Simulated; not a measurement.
# FeNiPt2: what a guessed cell relaxes into

Aim: relax a trial structure of FeNiPt2 and see where it ends.

Program: an electronic-structure code. Level of theory: DFT PBE, scalar-relativistic, plane waves, PAW. These are calculated values, not measurements.

**1. The structure to begin with**

Symmetry: P6/mmm, No. 191, hexagonal system. Conventional cell: a = 3.873 Å, b = 3.873 Å, c = 4.551 Å, α = 90.00°, β = 90.00°, γ = 120.00°. Fe (site symmetry 6/mmm) is surrounded by 6 Pt at 2.24 Å and 2 Ni at 2.28 Å. Ni (site symmetry 6/mmm) has 2 Fe at 2.28 Å as nearest neighbours. Pt (site symmetry -6m2) is surrounded by 3 Fe at 2.24 Å and 3 Pt at 2.24 Å.

Structure file:

```
CELL_PARAMETERS angstrom
3.87287 0.00000 0.00000
-1.93644 3.35401 0.00000
0.00000 0.00000 4.55107
ATOMIC_POSITIONS crystal
Fe 0.00000 0.00000 0.00000
Ni 0.00000 0.00000 0.50000
Pt 0.33333 0.66667 0.00000
Pt 0.66667 0.33333 0.00000
```

A structure generator made this guess: random cell by space group and Wyckoff sites (P6/mmm, No. 191). Lengths come from tabulated atomic sizes and are only a guess.

**2. A first look at the guess**

Input file input.yaml:

```yaml
crystal:
  lattice:
    - [3.87287236, 0.0, 0.0]
    - [-1.93643618, 3.35400585, 0.0]
    - [0.0, 0.0, 4.55107258]
  atoms:
    - { symbol: Fe, position: [0.0, 0.0, 0.0], spin: 4.0 }
    - { symbol: Ni, position: [0.0, 0.0, 0.5], spin: 2.0 }
    - { symbol: Pt, position: [0.33333333, 0.66666667, 0.0] }
    - { symbol: Pt, position: [0.66666667, 0.33333333, 0.0] }
basis:
  ecutwfc: 420
kpoints:
  mp_grid: { grid: [6, 6, 4] }
hamiltonian:
  xc: pbe
scf:
  occupations: { method: gaussian, width: 0.1 }
  lower_state_search: "off"
output:
  forces: true
  stress: true
  eigenvalues: true
  populations: true
magnetization:
  spin_polarized: true
```

Started as:

```sh
> dft run input.yaml --threads 1 --pin off --max-ram 2560MiB --backend cpu --events-out ev --progress --plain --runs-dir out
```

Standard output (excerpt; [...] marks lines left out):

```text
Warning: RAYON_NUM_THREADS=1 ignored (pool sized by the plan → 1); use --threads N
[...]
Pseudopotentials: kind: paw
Pseudopotential: Fe, paw, valence charge 16, recommended cutoff 420 eV (normal), Fe.paw
Pseudopotential: Ni, paw, valence charge 18, recommended cutoff 420 eV (normal), Ni.paw
Pseudopotential: Pt, paw, valence charge 18, recommended cutoff 420 eV (normal), Pt.paw
Functional definition: PBE
[...]
Crystal: 4 atoms, lattice volume = 59.117 Å³
Basis set: ecut = 420 eV, 1143 PW (Γ), exchange–correlation on 54×54×64 points (8 copies of the dense FFT grid, shifted against one another)
Bands: 46, of which v1, the nominal top of the filled ones, is band 35 counted from 1 (34 counted from 0)
[...]
Fermi energy:    18.531353 eV
[...]
--- Forces (eV/Å), atoms counted from 1 ---
  atom   1  Fe     0.00000000     0.00000000     0.00000000
  atom   2  Ni     0.00000000     0.00000000     0.00000000
  atom   3  Pt    -0.00000000    -0.00000000     0.00000000
  atom   4  Pt     0.00000000     0.00000000     0.00000000
[...]
--- Stress (GPa, compression-positive) ---
      138.391579       0.000000       0.000000
        0.000000     138.391579       0.000000
        0.000000       0.000000      -1.619260
  P = ⅓ Tr σ = 91.7213 GPa (917.213 kbar)
--- Band table (eV; the first three rows and the last of 42) ---
[...]
--- Löwdin populations: 4 sites ---
  site symbol       q [e]    m [muB]
     0     Fe     16.0215     1.7730
     1     Ni     17.5841     0.9323
     2     Pt     17.9196     0.1484
     3     Pt     17.9196     0.1484
  spilling = 0.007932 (of n_electrons = 70.000000)
```

Run time: 5.4 s. Hardware: 1 thread of AMD EPYC 9R45 (Zen 5), shared host; peak memory 0.46 GiB.

Site by site:

| atom | moment in the atom's sphere (μB) | Löwdin electrons |
| --- | --- | --- |
| Fe1 | 1.71 | 16.02 |
| Ni2 | 0.91 | 17.58 |
| Pt3 | 0.12 | 17.92 |
| Pt4 | 0.12 | 17.92 |

The Löwdin counts miss 0.56 of the 70 electrons, which the atomic orbitals do not span, so they are no charges.

Read-out: pressure 91.7 GPa, largest force 0.00 eV/Å, gap on this mesh none (metal). A guess like this is first relaxed loosely on the coarse mesh.

**3. Rough relaxation on the coarse mesh**

Edit input.yaml of step 2 so:

```diff
@@ -26 +26,6 @@
   spin_polarized: true
+relax:
+  adjacent_minimum: "off"
+  f_tol: 0.04
+  max_steps: 70
+  cell: { stress_tol: 0.4 }
```

Started as:

```sh
> dft run input.yaml --threads 1 --pin off --max-ram 2560MiB --backend cpu --events-out ev --progress --plain --runs-dir out
```

Standard output:

```text
Warning: RAYON_NUM_THREADS=1 ignored (pool sized by the plan → 1); use --threads N
Engine: dft, x86_64-unknown-linux-gnu
Pseudopotentials: kind: paw
Pseudopotential: Fe, paw, valence charge 16, recommended cutoff 420 eV (normal), Fe.paw
Pseudopotential: Ni, paw, valence charge 18, recommended cutoff 420 eV (normal), Ni.paw
Pseudopotential: Pt, paw, valence charge 18, recommended cutoff 420 eV (normal), Pt.paw
Functional definition: PBE
  parameter kappa = 0.804
  parameter beta = 0.06672455060314922
  exchange = pbe_x(kappa = kappa, mu = beta*pi^2/3)
  correlation = pbe_c(beta = beta)
Crystal: 4 atoms, lattice volume = 59.117 Å³
Basis set: ecut = 420 eV, 1143 PW (Γ), exchange–correlation on 54×54×64 points (8 copies of the dense FFT grid, shifted against one another)
Bands: 46, of which v1, the nominal top of the filled ones, is band 35 counted from 1 (34 counted from 0)
Symmetry: 24 space group operations
Space group: P6/mmm (ITA 191), of the structure as read, at distance tolerance 3.9e-5 Å
Magnetic group: BNS 191.233 (UNI 1463), of the structure as read, at distance tolerance 3.9e-5 Å
k-points: 21 of 144
Non-local potential: Fe, projectors of the file, l = 0: 3, l = 1: 2, l = 2: 3, l = 3: 1
Non-local potential: Ni, projectors of the file, l = 0: 3, l = 1: 2, l = 2: 3, l = 3: 1
Non-local potential: Pt, projectors of the file, l = 0: 3, l = 1: 2, l = 2: 2, l = 3: 1
PAW form: soft (Blöchl's): semilocal exchange-correlation on the pseudo side does not see the compensation charge
PAW one-centre angular grid: Fe, 590 points (default); XC on 64 Gauss nodes
PAW one-centre angular grid: Ni, 590 points (default); XC on 64 Gauss nodes
PAW one-centre angular grid: Pt, 590 points (default); XC on 64 Gauss nodes
Initial density: superposition of atomic densities (chi_scale 0.1, normalization cell)
Starting moments: Σ|m| = 6 μB on 2 of 4 sites
Initial wavefunctions: pseudopotential atomic-orbital guess
Functional: x = pbe(κ = 0.804, μ = 0.2195149727645171), c = pbe(β = 0.06672455060314922)
SCF iter   1: F=—  HF=-35361.998692 eV  |F-HF|=—  |Δ(HF+E_count)|=         —  Δρ=3.08e-1 (↑9.07e-2 ↓3.08e-1)  dr2=7.07e1  dr2_m=1.46e1  M=1.288 μB ∫|m|=1.688 μB  β_m=0.30  ethr=3.10e-3  ⟨swp⟩=6.4  Hψ=7418  notcnv=0  defer=2
preconditioner: auto → Kerker (q_TF=auto, 2.806 Å⁻¹)  [metal: Δε(μ)=0.010 eV  Ē_g=10.418 eV  σ=0.100 eV  W_gap=0.06  n_scr=22 (ndim 8)  ℏωp=29.8 eV  f_vac=0.036  D(μ)=6.96/eV (n_scr^D=96)]
spin=Collinear: Kerker preconditioning applied to the charge; magnetization (m = ρ↑ − ρ↓) channel mixes plain (no charge-response kernel on spin).
SCF iter   2: F=—  HF=-35358.558540 eV  |F-HF|=—  |Δ(HF+E_count)|=    3.44e0  Δρ=1.37e-1 (↑1.37e-1 ↓1.17e-1)  dr2=2.03e1  dr2_m=2.55e0  M=4.716 μB ∫|m|=4.902 μB  β_m=0.30  ethr=3.10e-3  ⟨swp⟩=3.4  Hψ=4444  notcnv=0  defer=160
SCF iter   3: F=—  HF=-35357.201134 eV  |F-HF|=—  |Δ(HF+E_count)|=    1.36e0  Δρ=1.40e-1 (↑9.82e-2 ↓1.40e-1)  dr2=8.16e0  dr2_m=5.43e0  M=3.541 μB ∫|m|=3.648 μB  β_m=0.30  ethr=3.10e-3  ⟨swp⟩=3.0  Hψ=4225  notcnv=0  defer=156
SCF iter   4: F=—  HF=-35356.737045 eV  |F-HF|=—  |Δ(HF+E_count)|=   4.64e-1  Δρ=7.87e-2 (↑7.87e-2 ↓7.56e-2)  dr2=5.54e-1  dr2_m=2.96e0  M=3.950 μB ∫|m|=4.065 μB  β_m=0.30  ethr=3.10e-3  ⟨swp⟩=2.2  Hψ=2708  notcnv=0  defer=164
SCF iter   5: F=—  HF=-35356.931434 eV  |F-HF|=—  |Δ(HF+E_count)|=   1.94e-1  Δρ=6.66e-2 (↑4.66e-2 ↓6.66e-2)  dr2=1.53e0  dr2_m=1.53e0  M=3.959 μB ∫|m|=4.086 μB  β_m=0.30  ethr=7.91e-4  ⟨swp⟩=2.5  Hψ=3315  notcnv=0  defer=165
Mixer restart at iter 5: flushing history
spin-set hold released at iteration 5 (the charge has settled, or the pull on large starting moments outlasts its swing): the magnetisation degrees of freedom join the quasi-Newton model from the next iteration; the mixer history was flushed
SCF iter   6: F=—  HF=-35357.181562 eV  |F-HF|=—  |Δ(HF+E_count)|=   2.50e-1  Δρ=9.14e-2 (↑5.20e-2 ↓9.14e-2)  dr2=3.57e0  dr2_m=2.01e0  M=3.436 μB ∫|m|=3.571 μB  β_m=0.37  ethr=7.91e-4  ⟨swp⟩=2.5  Hψ=2878  notcnv=0  defer=169
SCF iter   7: F=—  HF=-35357.977895 eV  |F-HF|=—  |Δ(HF+E_count)|=   7.96e-1  Δρ=1.90e-1 (↑3.62e-2 ↓1.90e-1)  dr2=2.77e1  dr2_m=3.69e0  M=4.389 μB ∫|m|=4.518 μB  β_m=0.05  ethr=7.91e-4  ⟨swp⟩=3.2  Hψ=3992  notcnv=0  defer=169  recentre
SCF iter   8: F=—  HF=-35357.084635 eV  |F-HF|=—  |Δ(HF+E_count)|=   8.93e-1  Δρ=4.42e-2 (↑3.70e-2 ↓4.42e-2)  dr2=1.97e-1  dr2_m=8.47e-1  M=3.570 μB ∫|m|=3.711 μB  β_m=0.06  ethr=7.91e-4  ⟨swp⟩=2.5  Hψ=3930  notcnv=0  defer=159
SCF iter   9: F=—  HF=-35357.178090 eV  |F-HF|=—  |Δ(HF+E_count)|=   9.35e-2  Δρ=2.42e-2 (↑2.42e-2 ↓2.38e-2)  dr2=7.80e-2  dr2_m=2.98e-1  M=3.486 μB ∫|m|=3.624 μB  β_m=0.19  ethr=2.82e-4  ⟨swp⟩=2.0  Hψ=2488  notcnv=0  defer=160
SCF iter  10: F=—  HF=-35357.247301 eV  |F-HF|=—  |Δ(HF+E_count)|=   6.92e-2  Δρ=1.44e-2 (↑1.10e-2 ↓1.44e-2)  dr2=1.84e-1  dr2_m=4.57e-2  M=2.919 μB ∫|m|=3.078 μB  β_m=0.27  ethr=1.11e-4  ⟨swp⟩=2.0  Hψ=2917  notcnv=0  defer=160
SCF iter  11: F=—  HF=-35357.242316 eV  |F-HF|=—  |Δ(HF+E_count)|=   4.99e-3  Δρ=6.66e-3 (↑4.37e-3 ↓6.66e-3)  dr2=1.01e-2  dr2_m=1.18e-2  M=2.926 μB ∫|m|=3.065 μB  β_m=0.54  ethr=1.11e-4  ⟨swp⟩=2.0  Hψ=2347  notcnv=0  defer=164
SCF iter  12: F=—  HF=-35357.244833 eV  |F-HF|=—  |Δ(HF+E_count)|=   2.52e-3  Δρ=5.44e-3 (↑1.98e-3 ↓5.44e-3)  dr2=1.33e-2  dr2_m=5.85e-3  M=3.010 μB ∫|m|=3.132 μB  β_m=0.59  ethr=1.45e-5  ⟨swp⟩=2.0  Hψ=2345  notcnv=0  defer=165
SCF iter  13: F=—  HF=-35357.245322 eV  |F-HF|=—  |Δ(HF+E_count)|=   4.89e-4  Δρ=4.91e-3 (↑7.52e-4 ↓4.91e-3)  dr2=1.53e-2  dr2_m=3.39e-3  M=3.044 μB ∫|m|=3.164 μB  β_m=0.79  ethr=1.45e-5  ⟨swp⟩=1.0  Hψ=1778  notcnv=0  defer=165
SCF iter  14: F=—  HF=-35357.245311 eV  |F-HF|=—  |Δ(HF+E_count)|=   1.07e-5  Δρ=2.24e-3 (↑2.64e-4 ↓2.24e-3)  dr2=3.14e-3  dr2_m=6.89e-4  M=3.009 μB ∫|m|=3.131 μB  β_m=0.69  ethr=1.45e-5  ⟨swp⟩=1.0  Hψ=1779  notcnv=0  defer=165
SCF iter  15: F=—  HF=-35357.245391 eV  |F-HF|=—  |Δ(HF+E_count)|=   7.93e-5  Δρ=1.40e-3 (↑1.26e-3 ↓1.40e-3)  dr2=1.84e-3  dr2_m=5.13e-4  M=2.962 μB ∫|m|=3.087 μB  β_m=0.84  ethr=4.48e-6  ⟨swp⟩=1.0  Hψ=1779  notcnv=0  defer=165
SCF iter  16: F=—  HF=-35357.245427 eV  |F-HF|=—  |Δ(HF+E_count)|=   3.63e-5  Δρ=7.72e-4 (↑3.15e-4 ↓7.72e-4)  dr2=5.52e-4  dr2_m=6.36e-5  M=2.968 μB ∫|m|=3.091 μB  β_m=0.92  ethr=2.63e-6  ⟨swp⟩=1.4  Hψ=1792  notcnv=0  defer=165
SCF iter  17: F=—  HF=-35357.245418 eV  |F-HF|=—  |Δ(HF+E_count)|=   8.98e-6  Δρ=5.63e-4 (↑1.13e-4 ↓5.63e-4)  dr2=2.26e-4  dr2_m=3.12e-5  M=2.965 μB ∫|m|=3.088 μB  β_m=0.91  ethr=7.88e-7  ⟨swp⟩=1.0  Hψ=1766  notcnv=0  defer=165
SCF iter  18: F=—  HF=-35357.245409 eV  |F-HF|=—  |Δ(HF+E_count)|=   9.50e-6  Δρ=1.09e-4 (↑5.23e-5 ↓1.09e-4)  dr2=9.09e-6  dr2_m=1.76e-6  M=2.956 μB ∫|m|=3.079 μB  β_m=0.83  ethr=3.22e-7  ⟨swp⟩=1.0  Hψ=1766  notcnv=0  defer=165
SCF iter  19: F=—  HF=-35357.245242 eV  |F-HF|=—  |Δ(HF+E_count)|=   1.66e-4  Δρ=3.44e-5 (↑3.44e-5 ↓3.10e-5)  dr2=1.46e-6  dr2_m=1.83e-7  M=2.956 μB ∫|m|=3.079 μB  β_m=0.88  ethr=1.30e-8  ⟨swp⟩=2.1  Hψ=2253  notcnv=0  defer=165
SCF iter  20: F=—  HF=-35357.245242 eV  |F-HF|=—  |Δ(HF+E_count)|=   1.23e-8  Δρ=6.50e-5 (↑2.08e-5 ↓6.50e-5)  dr2=3.35e-6  dr2_m=3.82e-7  M=2.957 μB ∫|m|=3.079 μB  β_m=0.94  ethr=2.08e-9  ⟨swp⟩=1.5  Hψ=1858  notcnv=0  defer=165  recentre
SCF iter  21: F=—  HF=-35357.245242 eV  |F-HF|=—  |Δ(HF+E_count)|=   4.86e-8  Δρ=4.27e-5 (↑2.93e-5 ↓4.27e-5)  dr2=2.20e-6  dr2_m=2.52e-7  M=2.955 μB ∫|m|=3.078 μB  β_m=0.68  ethr=2.08e-9  ⟨swp⟩=2.0  Hψ=1989  notcnv=0  defer=165
SCF iter  22: F=—  HF=-35357.245242 eV  |F-HF|=—  |Δ(HF+E_count)|=   5.80e-8  Δρ=1.10e-5 (↑4.98e-6 ↓1.10e-5)  dr2=1.13e-7  dr2_m=1.34e-8  M=2.956 μB ∫|m|=3.079 μB  β_m=0.84  ethr=2.08e-9  ⟨swp⟩=1.0  Hψ=1766  notcnv=0  defer=165
SCF iter  23: F=-35357.245242 eV  HF=-35357.245242 eV  |F-HF|=2.13e-9  |Δ(HF+E_count)|=   1.92e-9  Δρ=1.76e-6 (↑8.73e-7 ↓1.76e-6)  dr2=2.54e-9  dr2_m=4.34e-10  M=2.956 μB ∫|m|=3.079 μB  ethr=1.43e-10  ⟨swp⟩=9.7  Hψ=7350  notcnv=0
SCF 1 converged in 23 iterations: F = -35357.245242 eV  dr2 = 2.54e-9
relax step   1: F+E_penalty+E_count = -35357.24524213 eV  Δ(F+E_penalty+E_count) = +0.000e0 eV  max|allowed force component| = 1.457e-16 eV/Å  Δτ_max = 0.0000 Å  P = +91.721 GPa  Ω = 59.117 Å³  (23 SCF iters, dr2 threshold 1.00e-7 eV, accepted)
[... from here on, the SCF cycles and remarks between the steps are left out ...]
relax step   2: F+E_penalty+E_count = -35360.93765088 eV  Δ(F+E_penalty+E_count) = -3.692e0 eV  max|allowed force component| = 1.550e-16 eV/Å  Δτ_max = 0.0000 Å  P = +44.263 GPa  Ω = 64.964 Å³  energy of the carried Pulay correction = -5.350e-3 eV  (17 SCF iters, dr2 threshold 4.00e-7 eV, accepted)
relax step   3: F+E_penalty+E_count = -35362.65824867 eV  Δ(F+E_penalty+E_count) = -1.721e0 eV  max|allowed force component| = 2.544e-17 eV/Å  Δτ_max = 0.0000 Å  P = +15.649 GPa  Ω = 70.297 Å³  energy of the carried Pulay correction = -1.005e-2 eV  (16 SCF iters, dr2 threshold 4.00e-7 eV, accepted)
relax step   4: F+E_penalty+E_count = -35363.02140372 eV  Δ(F+E_penalty+E_count) = -3.632e-1 eV  max|allowed force component| = 3.701e-17 eV/Å  Δτ_max = 0.0000 Å  P = +4.212 GPa  Ω = 73.128 Å³  energy of the carried Pulay correction = -1.253e-2 eV  (14 SCF iters, dr2 threshold 4.00e-7 eV, accepted)
relax step   5: F+E_penalty+E_count = -35363.05281114 eV  Δ(F+E_penalty+E_count) = -3.141e-2 eV  max|allowed force component| = 1.295e-16 eV/Å  Δτ_max = 0.0000 Å  P = -0.660 GPa  Ω = 74.836 Å³  energy of the carried Pulay correction = -1.388e-2 eV  (14 SCF iters, dr2 threshold 4.00e-7 eV, accepted)
relax step   6: F+E_penalty+E_count = -35363.05378599 eV  Δ(F+E_penalty+E_count) = -9.749e-4 eV  max|allowed force component| = 3.701e-17 eV/Å  Δτ_max = 0.0000 Å  P = +0.045 GPa  Ω = 74.422 Å³  energy of the carried Pulay correction = -1.362e-2 eV  (10 SCF iters, dr2 threshold 4.00e-7 eV, accepted)
relax step   7: F+E_penalty+E_count = -35363.13751555 eV  Δ(F+E_penalty+E_count) = -8.373e-2 eV  max|allowed force component| = 3.701e-17 eV/Å  Δτ_max = 0.0000 Å  P = +2.150 GPa  Ω = 74.422 Å³  stress off target by 2.94e0 GPa  SCF on the basis re-selected at this cell (its energy is not comparable with the rows above)  (13 SCF iters)
relax step   8: F+E_penalty+E_count = -35363.14572411 eV  Δ(F+E_penalty+E_count) = -8.209e-3 eV  max|allowed force component| = 8.789e-17 eV/Å  Δτ_max = 0.0000 Å  P = +0.334 GPa  Ω = 75.385 Å³  energy of the carried Pulay correction = -4.688e-4 eV  (11 SCF iters, dr2 threshold 4.00e-7 eV, accepted)
relax step   9: F+E_penalty+E_count = -35363.14584847 eV  Δ(F+E_penalty+E_count) = -1.244e-4 eV  max|allowed force component| = 7.401e-17 eV/Å  Δτ_max = 0.0000 Å  P = +0.012 GPa  Ω = 75.572 Å³  energy of the carried Pulay correction = -5.664e-4 eV  (7 SCF iters, dr2 threshold 4.00e-7 eV, accepted)
relax step  10: F+E_penalty+E_count = -35363.14634614 eV  Δ(F+E_penalty+E_count) = -4.977e-4 eV  max|allowed force component| = 7.401e-17 eV/Å  Δτ_max = 0.0000 Å  P = -0.009 GPa  Ω = 75.572 Å³  stress off target by 1.29e-2 GPa  SCF on the basis re-selected at this cell (its energy is not comparable with the rows above)  (9 SCF iters)
basis re-selected at this cell: Δ(F+E_penalty+E_count) = -4.977e-4 eV, ΔP = -0.021 GPa vs the last step (what re-selecting the basis moved, of the pressure what is left beyond the Pulay correction that the steps carried, after the strain that the cell walked since its last selection, with what the two solves' SCF thresholds leave and, on support functions, any second-order correction that the steps lacked; it is no measure of the basis error at this ecutwfc). This SCF's stress stands 1.29e-2 GPa from its target on what of the cell is left free (relax.cell.stress_tol is 4.00e-1 GPa) and its largest allowed force component is 7.40e-17 eV/Å (relax.f_tol is 4.00e-2 eV/Å): within both
SCF converged after 9 iterations
Magnetization: 4.0256 μB (37.0128 up, 32.9872 down)
Absolute magnetization: 4.1958 μB (∫|ρ↑−ρ↓|, with the PAW one-centre terms)
Spin contamination: 0.1572 ħ² per cell (⟨S²⟩ above its minimum at these occupations)
Per-site moments (μB) at R_I (Å): [(2.555094720246655, 0.9128689025458219), (1.0709249181362455, 0.9128689025458219), (0.11638679431174814, 1.0574755169451497), (0.11638679431174799, 1.05747551694515)]
Free energy (F): -35363.146346 eV
Harris-Foulkes:  -35363.146346 eV  (|F-HF|=1.10e-9)
Internal energy: -35363.119237 eV  (E = F + TS)
E sigma→0 (E₀):  -35363.132791 eV
Entropy (-TS):   -0.027109 eV (-6.777 meV/atom)
Fermi energy:    13.041839 eV
--- Per-component energies (eV) ---
  E_band       = -1276.888131
  E_kinetic    = 1904.438960
  E_local      = -12039.822374  (includes V_loc(G=0)·N_el)
  E_nonlocal   = 1268.017120
  E_hartree    = 4936.301072
  E_xc         = -720.675401
  E_vxc        = -859.031405  (∫ρ·V_xc dr)
  E_paw        = -21915.867530  (= ΣΔE_a)
  E_vpaw       = -1423.092171  (= ΣTr[D̂ρ^β])
  E_aug_tail   = 0.001854  (compensation charges beyond the density's cutoff)
  E_ewald      = -8795.512939
  E_smearing   = -0.027109  (= −TS)
  E_closure    = -0.000000  (closes the sum)
  Σ components = -35363.146346   (vs F -35363.146346, Δ=0.00e0)
--- Forces (eV/Å), atoms counted from 1 ---
  atom   1  Fe     0.00000000    -0.00000000     0.00000000
  atom   2  Ni     0.00000000    -0.00000000     0.00000000
  atom   3  Pt     0.00000000    -0.00000000    -0.00000000
  atom   4  Pt     0.00000000     0.00000000     0.00000000
  max |Σ_I F_I| component: 4.63e-17 eV/Å
--- Stress (GPa, compression-positive) ---
       -0.006282       0.000000      -0.000000
       -0.000000      -0.006282      -0.000000
       -0.000000      -0.000000      -0.012947
  P = ⅓ Tr σ = -0.0085 GPa (-0.085 kbar)
--- Band table (eV; the first three rows and the last of 42) ---
  k-point 0 ↑: bands = ["-90.3272", "-84.9545", "-84.9030", "-75.4694", "-51.2757", "-50.4707", "-50.4707", "-41.6294", "-41.4809", "-41.4809", "-39.5569", "-39.5569", "-39.1631", "-39.1631", "-38.7825", "-38.6986", "5.0860", "8.4238", "9.2740", "9.2740", "9.3401", "9.3401", "9.6916", "9.6916", "9.7117", "9.9926", "9.9926", "10.3510", "10.3510", "11.7393", "11.7393", "12.0189", "12.0189", "12.0288", "12.5693", "12.5693", "12.6899", "14.3912", "17.5486", "19.3945", "19.3945", "20.4468", "20.4468", "20.4855", "21.0498", "23.9552"]
[... 3 lines left out ...]
--- Relaxed structure (8 steps of the walk, 8 accepted, 2 SCFs on fresh bases) ---
  F+E_penalty+E_count = -35363.14634614 eV   max|allowed force component| = 7.401e-17 eV/Å   (the final SCF, on the basis selected at the relaxed cell)
  cell:  # Å, volume = 75.5717 Å³
    - [4.44024563177979, 0.0, 0.0]
    - [-2.220122815889895, 3.845365516164182, 0.0]
    - [0.0, 0.0, 4.42603104264641]
  atoms:
    - { symbol: Fe, position: [1.3743072451987411e-34, -5.56273518067681e-35, 0.0] }
    - { symbol: Ni, position: [-2.4719807985236617e-35, 1.3757302059738364e-35, 0.49999999999999994] }
    - { symbol: Pt, position: [0.33333333333333326, 0.6666666666666665, 0.0] }
    - { symbol: Pt, position: [0.6666666666666666, 0.33333333333333326, 0.0] }
--- Löwdin populations: 4 sites ---
  site symbol       q [e]    m [muB]
     0     Fe     15.7584     2.7251
     1     Ni     17.5373     1.0640
     2     Pt     18.0840     0.1391
     3     Pt     18.0840     0.1391
  spilling = 0.007661 (of n_electrons = 70.000000)
```

It took 38 s on 1 thread of AMD EPYC 9R45 (Zen 5), shared host; peak memory 0.5 GiB.

Relaxation path:

| step | energy from step 1 (eV/cell) | largest force component (eV/Å) | pressure (GPa) | volume (Å³) |
| --- | --- | --- | --- | --- |
| 1 | 0.0000 | 0.0000 | 91.72 | 59.12 |
| 2 | -3.6924 | 0.0000 | 44.26 | 64.96 |
| 3 | -5.4130 | 0.0000 | 15.65 | 70.30 |
| 4 | -5.7762 | 0.0000 | 4.21 | 73.13 |
| 5 | -5.8076 | 0.0000 | -0.66 | 74.84 |
| 6 | -5.8085 | 0.0000 | 0.05 | 74.42 |
| 7 | -5.8923 | 0.0000 | 2.15 | 74.42 |
| 8 | -5.9005 | 0.0000 | 0.33 | 75.39 |
| 9 | -5.9006 | 0.0000 | 0.01 | 75.57 |
| 10 | -5.9011 | 0.0000 | -0.01 | 75.57 |

Step 1 is the start. Steps 7, 10 each repeat the geometry before them on a plane-wave basis chosen anew, so the energy can jump there without any move.

|  | before | after | change |
| --- | --- | --- | --- |
| a (Å) | 3.873 | 4.440 | +14.6 % |
| b (Å) | 3.873 | 4.440 | +14.6 % |
| c (Å) | 4.551 | 4.426 | -2.7 % |
| volume (Å³/atom) | 14.78 | 18.89 | +27.8 % |
| shortest distance (Å) | 2.236 | 2.213 | -1.0 % |
| space group (0.01 Å) | P6/mmm | P6/mmm | same |

Forces and stress were held to the start's 24 operations: a distortion of lower symmetry was not tested.

Site by site:

| atom | moment in the atom's sphere (μB) | Löwdin electrons |
| --- | --- | --- |
| Fe1 | 2.56 | 15.76 |
| Ni2 | 1.07 | 17.54 |
| Pt3 | 0.12 | 18.08 |
| Pt4 | 0.12 | 18.08 |

The Löwdin counts miss 0.54 of the 70 electrons, which the atomic orbitals do not span, so they are no charges.

(Continued in part 2 of 3.)
